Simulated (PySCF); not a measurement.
# SCS-MP2/cc-pVDZ run of TiOF2 (SMILES [O]=[Ti]([F])[F])

Aim: the vertical ionisation energy of TiOF2 at SCS-MP2/cc-pVDZ, from 2 runs. Input form: a Python script.

The results are computed with PySCF 2.14.0.

6 further runs of the same task are left out: 2 that didn't finish, 4 set aside as unsound or not needed.

## 1. The structure to begin with

TiOF2 has 4 atoms, charge 0, and is taken as a singlet. SMILES: `[O]=[Ti]([F])[F]`. The shape comes from GFN2-xTB, which is rough for such elements, and wasn't checked as a minimum.

Bond lengths: O1–Ti2 1.596 Å, Ti2–F3 1.722 Å, Ti2–F4 1.721 Å. Angles: O1–Ti2–F3 111.7°, O1–Ti2–F4 111.8°, F3–Ti2–F4 113.6°.

## 2. The energy at SCS-MP2/cc-pVDZ

calc.py

```python
# [O]=[Ti]([F])[F]
from pyscf import gto, mp

mol = gto.Mole()
mol.atom = '''
O      0.238219     0.958923     2.768921
Ti    -0.573589    -0.313902     0.156885
F      1.574917    -2.559653    -0.808878
F     -1.239547     1.914652    -2.116928
'''
mol.unit = 'bohr'
mol.spin = 0
mol.max_memory = 1860
mol.verbose = 3
mol.charge = 0
mol.basis = 'cc-pvdz'
mol.build()

myscf = mol.RHF()
myscf.conv_tol = 1e-10
myscf.kernel()
if not myscf.converged:
    myscf = myscf.newton().run(myscf.mo_coeff, myscf.mo_occ)

pt = mp.MP2(myscf, frozen=8).run()
energy = myscf.e_tot + 1.2 * pt.e_corr_os + pt.e_corr_ss / 3
print('E(%s) = %.9f' % ('SCS-MP2', energy))
```

Command:

```bash
$ OMP_NUM_THREADS=1 python calc.py
```

Log:

```text
converged SCF energy = -1122.30846893971
E(RMP2) = -1123.24497833949  E_corr = -0.936509399777709
E(SCS-RMP2) = -1123.18946412898  E_corr = -0.880995189269024
E(SCS-MP2) = -1123.189464129
```

Wall time 2.7 s (1 thread of AMD EPYC 9R45 (Zen 5), shared host); peak memory 0.2 GiB.

## 3. The doublet cation

calc.py

```python
from pyscf import gto, scf, mp

mol = gto.M(
    atom='O 0.126060 0.507440 1.465250; Ti -0.303530 -0.166110 0.083020; F 0.833410 -1.354510 -0.428040; F -0.655940 1.013190 -1.120230',
    max_memory=1860,
    charge=1,
    spin=1,
    basis='cc-pvdz',
    verbose=3,
)

hf = scf.UHF(mol)
hf.conv_tol = 1e-10
hf.kernel()
if not hf.converged:
    hf = hf.newton().run(hf.mo_coeff, hf.mo_occ)

pt = mp.MP2(hf, frozen=8).run()
e_tot = hf.e_tot + 1.2 * pt.e_corr_os + pt.e_corr_ss / 3
print(f'total energy: {e_tot:.8f} hartree')
```

Command:

```bash
$ OMP_NUM_THREADS=1 python calc.py
```

Log:

```text
SCF not converged.
SCF energy = -1121.89773422753 after 50 cycles  <S^2> = 0.77705936  2S+1 = 2.0268787
converged SCF energy = -1121.89773422644  <S^2> = 0.77706248  2S+1 = 2.0268818
E(UMP2) = -1122.76120276773  E_corr = -0.863468541286284
E(SCS-UMP2) = -1122.71327996993  E_corr = -0.815545743486339
total energy: -1122.71327997 hartree
```

Wall time 6 s (1 thread of AMD EPYC 9R45 (Zen 5), shared host); peak memory 0.21 GiB.

## 4. What came out

Level: SCS-MP2/cc-pVDZ, 8 core orbitals frozen.

| quantity | value |
| --- | --- |
| singlet TiOF2: total energy | -1123.18946 Eh |
| singlet TiOF2: dipole moment (Hartree–Fock density) | 4.76 D |
| singlet TiOF2: HOMO energy (Hartree–Fock orbitals) | -13.65 eV |
| singlet TiOF2: LUMO energy (Hartree–Fock orbitals) | -0.83 eV |
| singlet TiOF2: HOMO–LUMO gap (Hartree–Fock orbitals) | 12.82 eV |
| singlet TiOF2: correlation energy (8 core orbitals frozen) | -881.0 mEh |
| doublet cation: total energy | -1122.71328 Eh |
| doublet cation: HOMO energy (Hartree–Fock orbitals) (highest over α and β) | -22.83 eV |
| doublet cation: LUMO energy (Hartree–Fock orbitals) (lowest over α and β) | -9.26 eV |
| doublet cation: correlation energy (8 core orbitals frozen) | -815.5 mEh |
| doublet cation: ⟨S²⟩ of the reference determinant | 0.777 |
| vertical ionisation energy (to the doublet cation) | 12.958 eV |

**Reading.** Removing an electron at fixed nuclei costs 12.96 eV (1250 kJ/mol). Mulliken charges (singlet TiOF2) of the mean-field density run from -0.46 on F3 to +1.33 on Ti2; they depend strongly on the basis. Mulliken charges (doublet cation) of the mean-field density run from -0.33 on F3 to +1.73 on Ti2; they depend strongly on the basis.
